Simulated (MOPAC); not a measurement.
**One shape, several levels: CH8SiSn (SMILES [SiH3][CH2][SnH3])**

Aim: a comparison of 5 runs (AM1, PM6, PM6-D3H4, PM7) of CH8SiSn. 

The calculation is run with MOPAC 23.2.5.

**1. The molecule**

CH8SiSn has 11 atoms, charge 0, and is taken as a singlet. SMILES: `[SiH3][CH2][SnH3]`. The shape comes from GFN2-xTB, which is rough for such elements, and wasn't checked as a minimum.

Bond lengths: Si1–C2 1.899 Å, C2–Sn3 2.154 Å, Si1–H4 1.462 Å, Si1–H5 1.460 Å, Si1–H6 1.460 Å, C2–H7 1.088 Å, C2–H8 1.088 Å, Sn3–H9 1.662 Å, Sn3–H10 1.668 Å, Sn3–H11 1.660 Å. Some angles: Si1–C2–Sn3 115.1°, Si1–C2–H7 109.7°, Si1–C2–H8 109.7°, Sn3–C2–H7 107.7°, Sn3–C2–H8 107.6°, C2–Si1–H4 107.6°, C2–Si1–H5 109.3°, C2–Si1–H6 109.3°, C2–Sn3–H9 112.4°, C2–Sn3–H10 112.1°.

**2. Energy and forces at AM1 (run 1)**

Contents of calc.mop:

```
AM1 DISP GRADIENTS BONDS 1SCF AUX(PRECISION=6) THREADS=1
gradient of CH8SiSn

Si -1.042100 1 1.277280 1 -0.532010 1
C -0.594270 1 -0.543930 1 -0.235190 1
Sn 1.343200 1 -0.876380 1 0.644900 1
H -2.381270 1 1.314020 1 -1.117690 1
H -0.071950 1 1.868800 1 -1.449530 1
H -1.027760 1 1.990720 1 0.742190 1
H -1.336210 1 -1.002040 1 0.415340 1
H -0.625240 1 -1.087570 1 -1.176640 1
H 1.496450 1 -0.151420 1 2.132420 1
H 1.659400 1 -2.498880 1 0.871580 1
H 2.579760 1 -0.290610 1 -0.295380 1
```

Started as:

```sh
mopac calc.mop
```

calc.out:

```text
MOPAC v23.2.5
AM1 CALCULATION RESULTS
[...]
           Empirical Formula: C H8 Si Sn  =    11 atoms
      MOLECULAR POINT GROUP   :   Cs
[...]
     SCF FIELD WAS ACHIEVED
[...]
                              SUM =         24.82569 KCAL/MOL = FINAL HEAT OF FORMATION
          TOTAL ENERGY            =       -386.30111 EV
          ELECTRONIC ENERGY       =      -1271.75983 EV
          CORE-CORE REPULSION     =        885.45872 EV
          COSMO AREA              =        140.19 SQUARE ANGSTROMS
          COSMO VOLUME            =        137.74 CUBIC ANGSTROMS
          GRADIENT NORM           =         62.01392          =       18.69790 PER ATOM
          IONIZATION POTENTIAL    =          9.878424 EV
          HOMO LUMO ENERGIES (EV) =         -9.878 -0.018
          NO. OF FILLED LEVELS    =         10
          MOLECULAR WEIGHT        =        166.8497         POINT GROUP:  Cs
[...]
                             CARTESIAN COORDINATES
   1   Si       -1.042100000     1.277280000    -0.532010000
   2    C       -0.594270000    -0.543930000    -0.235190000
   3   Sn        1.343200000    -0.876380000     0.644900000
   4    H       -2.381270000     1.314020000    -1.117690000
   5    H       -0.071950000     1.868800000    -1.449530000
   6    H       -1.027760000     1.990720000     0.742190000
   7    H       -1.336210000    -1.002040000     0.415340000
   8    H       -0.625240000    -1.087570000    -1.176640000
   9    H        1.496450000    -0.151420000     2.132420000
  10    H        1.659400000    -2.498880000     0.871580000
  11    H        2.579760000    -0.290610000    -0.295380000
           Empirical Formula: C H8 Si Sn  =    11 atoms
[...]
              NET ATOMIC CHARGES AND DIPOLE CONTRIBUTIONS
  ATOM NO.   TYPE          CHARGE      No. of ELECS.   s-Pop       p-Pop
    1         Si           0.753861        3.2461     0.84987     2.39627
    2          C          -0.773827        4.7738     1.29220     3.48163
    3         Sn           1.405997        2.5940     1.27604     1.31796
    4          H          -0.178199        1.1782     1.17820
    5          H          -0.180924        1.1809     1.18092
    6          H          -0.180900        1.1809     1.18090
    7          H           0.096017        0.9040     0.90398
    8          H           0.095926        0.9041     0.90407
    9          H          -0.344404        1.3444     1.34440
   10          H          -0.347858        1.3479     1.34786
   11          H          -0.345689        1.3457     1.34569
 DIPOLE           X         Y         Z       TOTAL
 POINT-CHG.     0.064     0.195     0.030     0.207
 HYBRID        -0.604    -0.463    -0.250     0.801
 SUM           -0.540    -0.268    -0.219     0.642
[...]
 * JOB ENDED NORMALLY *
[...]
```

It took 0.02 s on 1 thread of Arm Neoverse V2, shared host.

**3. Energy and gradient at PM6 (run 2)**

Contents of calc.mop:

```
PM6 1SCF BONDS GRADIENTS DISP AUX(PRECISION=6) THREADS=1
CH8SiSn, PM6

Si    -1.042100 1     1.277280 1    -0.532010 1
C     -0.594270 1    -0.543930 1    -0.235190 1
Sn     1.343200 1    -0.876380 1     0.644900 1
H     -2.381270 1     1.314020 1    -1.117690 1
H     -0.071950 1     1.868800 1    -1.449530 1
H     -1.027760 1     1.990720 1     0.742190 1
H     -1.336210 1    -1.002040 1     0.415340 1
H     -0.625240 1    -1.087570 1    -1.176640 1
H      1.496450 1    -0.151420 1     2.132420 1
H      1.659400 1    -2.498880 1     0.871580 1
H      2.579760 1    -0.290610 1    -0.295380 1
```

Started as:

```sh
mopac calc.mop
```

calc.out:

```text
MOPAC v23.2.5
PM6 CALCULATION RESULTS
[...]
           Empirical Formula: C H8 Si Sn  =    11 atoms
      MOLECULAR POINT GROUP   :   Cs
[...]
     SCF FIELD WAS ACHIEVED
[...]
                              SUM =         37.08938 KCAL/MOL = FINAL HEAT OF FORMATION
          TOTAL ENERGY            =       -376.65304 EV
          ELECTRONIC ENERGY       =      -1253.60821 EV
          CORE-CORE REPULSION     =        876.95516 EV
          COSMO AREA              =        140.19 SQUARE ANGSTROMS
          COSMO VOLUME            =        137.74 CUBIC ANGSTROMS
          GRADIENT NORM           =         66.45171          =       20.03594 PER ATOM
          IONIZATION POTENTIAL    =         10.136282 EV
          HOMO LUMO ENERGIES (EV) =        -10.136  0.663
          NO. OF FILLED LEVELS    =         10
          MOLECULAR WEIGHT        =        166.8497         POINT GROUP:  Cs
[...]
                             CARTESIAN COORDINATES
   1   Si       -1.042100000     1.277280000    -0.532010000
   2    C       -0.594270000    -0.543930000    -0.235190000
   3   Sn        1.343200000    -0.876380000     0.644900000
   4    H       -2.381270000     1.314020000    -1.117690000
   5    H       -0.071950000     1.868800000    -1.449530000
   6    H       -1.027760000     1.990720000     0.742190000
   7    H       -1.336210000    -1.002040000     0.415340000
   8    H       -0.625240000    -1.087570000    -1.176640000
   9    H        1.496450000    -0.151420000     2.132420000
  10    H        1.659400000    -2.498880000     0.871580000
  11    H        2.579760000    -0.290610000    -0.295380000
           Empirical Formula: C H8 Si Sn  =    11 atoms
[...]
              NET ATOMIC CHARGES AND DIPOLE CONTRIBUTIONS
  ATOM NO.   TYPE          CHARGE      No. of ELECS.   s-Pop       p-Pop       d-Pop
    1         Si           0.215782        3.7842     1.20371     1.97055     0.60995
    2          C          -0.811365        4.8114     1.10268     3.70868
    3         Sn           0.395450        3.6046     1.27497     2.32958
    4          H          -0.007658        1.0077     1.00766
    5          H          -0.007555        1.0076     1.00756
    6          H          -0.007544        1.0075     1.00754
    7          H           0.189997        0.8100     0.81000
    8          H           0.189909        0.8101     0.81009
    9          H          -0.051168        1.0512     1.05117
   10          H          -0.054114        1.0541     1.05411
   11          H          -0.051733        1.0517     1.05173
 DIPOLE           X         Y         Z       TOTAL
 POINT-CHG.     0.685     0.443     0.285     0.864
 HYBRID        -0.263    -1.048    -0.065     1.082
 SUM            0.422    -0.605     0.221     0.769
[...]
 * JOB ENDED NORMALLY *
[...]
```

Wall time 0.02 s (1 thread of Arm Neoverse V2, shared host).

**4. Energy and forces at PM6-D3H4 (run 3)**

Contents of input.mop:

```
PM6-D3H4 1SCF BONDS GRADIENTS DISP THREADS=1 AUX(PRECISION=6)
CH8SiSn charge 0

Si    -1.042100 1     1.277280 1    -0.532010 1
C     -0.594270 1    -0.543930 1    -0.235190 1
Sn     1.343200 1    -0.876380 1     0.644900 1
H     -2.381270 1     1.314020 1    -1.117690 1
H     -0.071950 1     1.868800 1    -1.449530 1
H     -1.027760 1     1.990720 1     0.742190 1
H     -1.336210 1    -1.002040 1     0.415340 1
H     -0.625240 1    -1.087570 1    -1.176640 1
H      1.496450 1    -0.151420 1     2.132420 1
H      1.659400 1    -2.498880 1     0.871580 1
H      2.579760 1    -0.290610 1    -0.295380 1
```

Started as:

```sh
mopac input.mop
```

input.out, cut to the lines that bear on the results:

```text
MOPAC v23.2.5
PM6-D3H4 CALCULATION RESULTS
[...]
           Empirical Formula: C H8 Si Sn  =    11 atoms
      MOLECULAR POINT GROUP   :   Cs
[...]
     SCF FIELD WAS ACHIEVED
[...]
                              SUM =         38.73487 KCAL/MOL = FINAL HEAT OF FORMATION
          TOTAL ENERGY            =       -376.65304 EV
          ELECTRONIC ENERGY       =      -1253.60821 EV
          CORE-CORE REPULSION     =        876.95516 EV
          COSMO AREA              =        140.19 SQUARE ANGSTROMS
          COSMO VOLUME            =        137.74 CUBIC ANGSTROMS
          GRADIENT NORM           =         69.93671          =       21.08671 PER ATOM
          IONIZATION POTENTIAL    =         10.136282 EV
          HOMO LUMO ENERGIES (EV) =        -10.136  0.663
          NO. OF FILLED LEVELS    =         10
          MOLECULAR WEIGHT        =        166.8497         POINT GROUP:  Cs
[...]
                             CARTESIAN COORDINATES
   1   Si       -1.042100000     1.277280000    -0.532010000
   2    C       -0.594270000    -0.543930000    -0.235190000
[...]
              NET ATOMIC CHARGES AND DIPOLE CONTRIBUTIONS
  ATOM NO.   TYPE          CHARGE      No. of ELECS.   s-Pop       p-Pop       d-Pop
    1         Si           0.215782        3.7842     1.20371     1.97055     0.60995
    2          C          -0.811365        4.8114     1.10268     3.70868
    3         Sn           0.395450        3.6046     1.27497     2.32958
    4          H          -0.007658        1.0077     1.00766
    5          H          -0.007555        1.0076     1.00756
    6          H          -0.007544        1.0075     1.00754
    7          H           0.189997        0.8100     0.81000
    8          H           0.189909        0.8101     0.81009
    9          H          -0.051168        1.0512     1.05117
   10          H          -0.054114        1.0541     1.05411
   11          H          -0.051733        1.0517     1.05173
 DIPOLE           X         Y         Z       TOTAL
 POINT-CHG.     0.685     0.443     0.285     0.864
 HYBRID        -0.263    -1.048    -0.065     1.082
 SUM            0.422    -0.605     0.221     0.769
[...]
 * JOB ENDED NORMALLY *
[...]
```

Run time: 0.02 s. Hardware: 1 thread of Arm Neoverse V2, shared host.

Run 4 isn't shown in full; the table further down has it.

**5. Energy and gradient at PM7 (COSMO dmf) (run 5)**

Contents of mol.xyz:

```xyz
11

Si    -1.042100     1.277280    -0.532010
C     -0.594270    -0.543930    -0.235190
Sn     1.343200    -0.876380     0.644900
H     -2.381270     1.314020    -1.117690
H     -0.071950     1.868800    -1.449530
H     -1.027760     1.990720     0.742190
H     -1.336210    -1.002040     0.415340
H     -0.625240    -1.087570    -1.176640
H      1.496450    -0.151420     2.132420
H      1.659400    -2.498880     0.871580
H      2.579760    -0.290610    -0.295380
```

Contents of mopac_ase.py:

```python
from ase.calculators.mopac import MOPAC
from ase.io import read

atoms = read("mol.xyz")
calc = MOPAC(label="job", method="PM7", task="1SCF GRADIENTS DISP SYMMETRY EPS=37.2 AUX(PRECISION=6) THREADS=1")
atoms.calc = calc
epot = atoms.get_potential_energy()
print(f"heat of formation: {epot:.6f} eV")
print("dipole (e A):", atoms.get_dipole_moment().round(4))
```

Started as:

```sh
export ASE_MOPAC_COMMAND="mopac PREFIX.mop > /dev/null 2>&1"
python mopac_ase.py
```

What it wrote:

```text
heat of formation: 1.513580 eV
dipole (e A): [ 0.1312 -0.1978  0.0681]
```

The calculator wrote job.mop:

```
PM7 1SCF GRADIENTS DISP SYMMETRY EPS=37.2 AUX(PRECISION=6) THREADS=1 RELSCF=0.0001 
Title: ASE calculation

 Si -1.0421 1 1.27728 1 -0.53201 1
 C  -0.59427 1 -0.54393 1 -0.23519 1
 Sn 1.3432 1 -0.87638 1 0.6449 1
 H  -2.38127 1 1.31402 1 -1.11769 1
 H  -0.07195 1 1.8688 1 -1.44953 1
 H  -1.02776 1 1.99072 1 0.74219 1
 H  -1.33621 1 -1.00204 1 0.41534 1
 H  -0.62524 1 -1.08757 1 -1.17664 1
 H  1.49645 1 -0.15142 1 2.13242 1
 H  1.6594 1 -2.49888 1 0.87158 1
 H  2.57976 1 -0.29061 1 -0.29538 1
```

Run time: 0.68 s. Hardware: 1 thread of Arm Neoverse V2, shared host.

**6. Overview of the runs**

```tsv
run	level	keywords	dielectric constant	heat of formation (kcal/mol)	dipole moment (D)	HOMO energy (eV)	LUMO energy (eV)	wall time
1	AM1	BONDS DISP	–	24.83	0.64	-9.88	-0.02	0.02 s
2	PM6	BONDS DISP	–	37.09	0.77	-10.14	0.66	0.02 s
3	PM6-D3H4	BONDS DISP	–	38.73	0.77	-10.14	0.66	0.02 s
4	PM7	BONDS DISP	–	36.52	1.06	-10.36	2.15	0.22 s
5	PM7 (COSMO dmf)	DISP SYMMETRY	37.2	34.90	1.19	-10.35	2.09	0.68 s
```

**7. What came out**

| quantity | value |
| --- | --- |
| run 5: total energy | -15.43592 Eh |
| run 5: dipole moment | 1.19 D |
| run 5: HOMO energy | -10.35 eV |
| run 5: LUMO energy | 2.09 eV |
| run 5: HOMO–LUMO gap | 12.45 eV |
| run 5: dispersion energy | -0.91 kJ/mol |
| run 5: heat of formation at this unrelaxed shape | 34.9 kcal/mol |
| run 5: largest force on an atom | 1.410 eV/Å |

What this shows: The dipole moment runs from 0.64 D (AM1) to 1.19 D (PM7). The two ends differ in method and solvent. The HOMO–LUMO gap runs from 9.86 eV (AM1) to 12.50 eV (PM7). All runs together took 0.96 s, the longest 0.68 s.
